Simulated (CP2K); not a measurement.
# PBE/DZVP-MOLOPT-SR-GTH (core potential) run of CH2Se (methaneselone)

What is the energy change on altering one bond length of CH2Se (methaneselone) at PBE/DZVP-MOLOPT-SR-GTH (core potential)? 

The results are computed with CP2K 2026.2.

## 1. The molecule

CH2Se: 4 atoms, total charge 0, spin state singlet. SMILES: `C=[Se]`. The shape is that of a PBE0-D4/def2-TZVP optimisation.

Bond lengths: C1–Se2 1.741 Å, C1–H3 1.087 Å, C1–H4 1.087 Å. Angles: Se2–C1–H3 121.8°, Se2–C1–H4 121.8°, H3–C1–H4 116.4°.

## 2. The energy at PBE/DZVP-MOLOPT-SR-GTH (core potential)

molecule.xyz reads:

```xyz
4

C     -0.129440    -0.027430    -0.068180
Se     1.384110     0.293380     0.729180
H     -0.586530    -1.013730    -0.053570
H     -0.668140     0.747780    -0.607410
```

mol.inp reads:

```
&global
   project_name mol
   run_type ENERGY
   print_level MEDIUM
&end

&force_eval
   method Quickstep
   &dft
      basis_set_file_name BASIS_MOLOPT
      potential_file_name GTH_POTENTIALS
      charge 0
      multiplicity 1
      ! Quickstep
      &qs
         method GPW
         eps_default 1.0E-10
      &end
      &mgrid
         cutoff 400
         rel_cutoff 50
         ngrids 4
      &end
      ! cluster boundary conditions
      &poisson
         periodic NONE
         poisson_solver MULTIPOLE
      &end
      ! SCF settings
      &scf
         scf_guess ATOMIC
         eps_scf 1.0E-06
         max_scf 80
         added_mos 3
         &diagonalization
            algorithm STANDARD
         &end
         &mixing
            method PULAY_MIXING
            alpha 0.4
            nbuffer 8
         &end
      &end
      ! functional
      &xc
         &xc_functional PBE
         &end
      &end
      ! extra output
      &print
         &moments
            periodic F
            reference COM
            max_moment 1
         &end
         &mo ON
            energies T
            occupation_numbers T
            ndigits 6
            &each
               qs_scf 0
            &end
            add_last NUMERIC
         &end
         &hirshfeld OFF
         &end
      &end
   &end
   &subsys
      &cell
         abc [angstrom] 9.1 8.8 8.3
         periodic NONE
      &end
      &topology
         coord_file_name molecule.xyz
         coord_file_format XYZ
         &center_coordinates
         &end
      &end
      &kind C
         basis_set DZVP-MOLOPT-SR-GTH-q4
         potential GTH-PBE-q4
      &end
      &kind Se
         basis_set DZVP-MOLOPT-SR-GTH-q6
         potential GTH-PBE-q6
      &end
      &kind H
         basis_set DZVP-MOLOPT-SR-GTH-q1
         potential GTH-PBE-q1
      &end
   &end
&end
```

Launch:

```sh
OMP_NUM_THREADS=1 cp2k.psmp mol.inp > mol.out
```

Output:

```text
CP2K| version string:                                       CP2K version 2026.2
[...]
 GLOBAL| Method name                                                        CP2K
[...]
 GLOBAL| Run type                                                         ENERGY
[...]
 DFT| Spin restricted Kohn-Sham (RKS) calculation                            RKS
 DFT| Multiplicity                                                             1
[...]
 DFT| Charge                                                                   0
[...]
 FUNCTIONAL| PBE:
 QS| Method:                                                                 GPW
[...]
 QS| Density cutoff [a.u.]:                                                200.0
[...]
 QS| Relative density cutoff [a.u.]:                                        25.0
[...]
                             - Atoms:                                          4
[...]
                             - Spherical basis functions:                     36
[...]
 Number of electrons:                                                         12
[...]
     1 NoMix/Diag. 0.40E+00    0.7     0.84620304       -15.8959425044 -1.59E+01
[...]
    13 Pulay/Diag. 0.40E+00    0.8     0.00000054       -16.2325848367 -9.50E-07
  *** SCF run converged in    13 steps ***
[...]
  Overlap energy of the core charge distribution:               0.00000123884391
  Self energy of the core charge distribution:                -36.06852938148363
  Core Hamiltonian energy:                                      9.54442745237185
  Hartree energy:                                              14.74006893122205
  Exchange-correlation energy:                                 -4.44855307769715
  Total energy:                                               -16.23258483674296
[...]
                     Mulliken Population Analysis
 #  Atom  Element  Kind  Atomic population                           Net charge
       1     C        1          4.101648                             -0.101648
       2     Se       2          6.029084                             -0.029084
       3     H        3          0.934517                              0.065483
       4     H        3          0.934752                              0.065248
 # Total charge                             12.000000                 -0.000000
[...]
  Dipole moment [Debye]
    X= -0.1061251E+01 Y= -0.2289309E+00 Z= -0.5605293E+00  Total=      1.2218251
 ENERGY| Total FORCE_EVAL ( QS ) energy [hartree]            -16.232584836742962
[...]
```

Wall time 11 s (1 thread of Arm Neoverse V2, shared host); peak memory 0.94 GiB.

## 3. The distorted shape, same level

calc.inp reads:

```
&GLOBAL
   PROJECT_NAME calc
   RUN_TYPE ENERGY
   PRINT_LEVEL MEDIUM
&END
&FORCE_EVAL
   METHOD QUICKSTEP
   &DFT
      BASIS_SET_FILE_NAME BASIS_MOLOPT
      POTENTIAL_FILE_NAME GTH_POTENTIALS
      &QS
         METHOD GPW
         EPS_DEFAULT 1.0E-10
      &END
      &MGRID
         CUTOFF 400
         REL_CUTOFF 50
         NGRIDS 4
      &END
      &POISSON
         PERIODIC NONE
         POISSON_SOLVER MULTIPOLE
      &END
      &SCF
         SCF_GUESS ATOMIC
         EPS_SCF 1.0E-06
         MAX_SCF 30
         &OT
            MINIMIZER DIIS
            PRECONDITIONER FULL_SINGLE_INVERSE
         &END
         &OUTER_SCF
            EPS_SCF 1.0E-06
            MAX_SCF 8
         &END
      &END
      &XC
         &XC_FUNCTIONAL PBE
         &END
      &END
      &PRINT
         &MOMENTS
            PERIODIC F
            REFERENCE COM
            MAX_MOMENT 1
         &END
         &MO_CUBES
            NLUMO 1
            NHOMO -1
            WRITE_CUBE F
         &END
         &HIRSHFELD OFF
         &END
      &END
   &END
   &SUBSYS
      &CELL
         ABC 9.1 8.9 8.3
         PERIODIC NONE
      &END
      &COORD
         C     -0.060894     0.120477    -0.070371
         Se     1.452656     0.441287     0.726989
         H     -0.586530    -1.013730    -0.053570
         H     -0.599594     0.895687    -0.609601
      &END
      &TOPOLOGY
         &CENTER_COORDINATES
         &END
      &END
      &KIND C
         BASIS_SET DZVP-MOLOPT-SR-GTH-q4
         POTENTIAL GTH-PBE-q4
      &END
      &KIND Se
         BASIS_SET DZVP-MOLOPT-SR-GTH-q6
         POTENTIAL GTH-PBE-q6
      &END
      &KIND H
         BASIS_SET DZVP-MOLOPT-SR-GTH-q1
         POTENTIAL GTH-PBE-q1
      &END
   &END
&END
```

Launch:

```sh
OMP_NUM_THREADS=1 cp2k.psmp calc.inp > calc.out
```

Output:

```text
CP2K| version string:                                       CP2K version 2026.2
[...]
 GLOBAL| Method name                                                        CP2K
[...]
 GLOBAL| Run type                                                         ENERGY
[...]
 DFT| Spin restricted Kohn-Sham (RKS) calculation                            RKS
 DFT| Multiplicity                                                             1
[...]
 DFT| Charge                                                                   0
[...]
 FUNCTIONAL| PBE:
 QS| Method:                                                                 GPW
[...]
 QS| Density cutoff [a.u.]:                                                200.0
[...]
 QS| Relative density cutoff [a.u.]:                                        25.0
[...]
                             - Atoms:                                          4
[...]
                             - Spherical basis functions:                     36
[...]
 Number of electrons:                                                         12
[...]
     1 OT DIIS     0.80E-01    0.7     0.16321007       -14.8881287572 -1.49E+01
[...]
    14 OT DIIS     0.80E-01    0.7     0.00000066       -16.2205837647 -2.17E-11
  *** SCF run converged in    14 steps ***
[...]
  Overlap energy of the core charge distribution:               0.00000090416100
  Self energy of the core charge distribution:                -36.06852938148363
  Core Hamiltonian energy:                                      9.41337657181396
  Hartree energy:                                              14.83839979185422
  Exchange-correlation energy:                                 -4.40383165109201
  Total energy:                                               -16.22058376474646
[...]
                     Mulliken Population Analysis
 #  Atom  Element  Kind  Atomic population                           Net charge
       1     C        1          4.150585                             -0.150585
       2     Se       2          6.034074                             -0.034074
       3     H        3          0.880078                              0.119922
       4     H        3          0.935264                              0.064736
 # Total charge                             12.000000                  0.000000
[...]
  Dipole moment [Debye]
    X= -0.1036836E+01 Y= -0.2476451E+00 Z= -0.5410347E+00  Total=      1.1954396
[...]
 HOMO - LUMO gap [eV] :    1.598316
 ENERGY| Total FORCE_EVAL ( QS ) energy [hartree]            -16.220583764746461
[...]
```

Run time: 35 s. Hardware: 1 thread of Arm Neoverse V2, shared host; peak memory 0.58 GiB.

## 4. Outcome

At PBE/DZVP-MOLOPT-SR-GTH (core potential):

```
                                                         quantity         value
                                        first shape: total energy  -16.23258 Eh
                                       first shape: dipole moment        1.22 D
                                         first shape: HOMO energy      -4.99 eV
                                         first shape: LUMO energy      -3.43 eV
                                       first shape: HOMO–LUMO gap       1.56 eV
                                    distorted shape: total energy  -16.22058 Eh
                                   distorted shape: dipole moment        1.20 D
                                     distorted shape: HOMO energy      -4.98 eV
                                     distorted shape: LUMO energy      -3.39 eV
                                   distorted shape: HOMO–LUMO gap       1.60 eV
energy change with the C1–H3 bond stretched from 1.087 to 1.250 Å      0.327 eV
```

What this shows: With the C1–H3 bond stretched from 1.087 to 1.250 Å the energy rises by 0.33 eV (31.5 kJ/mol). The first shape isn't relaxed at this level, so the change isn't measured from a minimum.
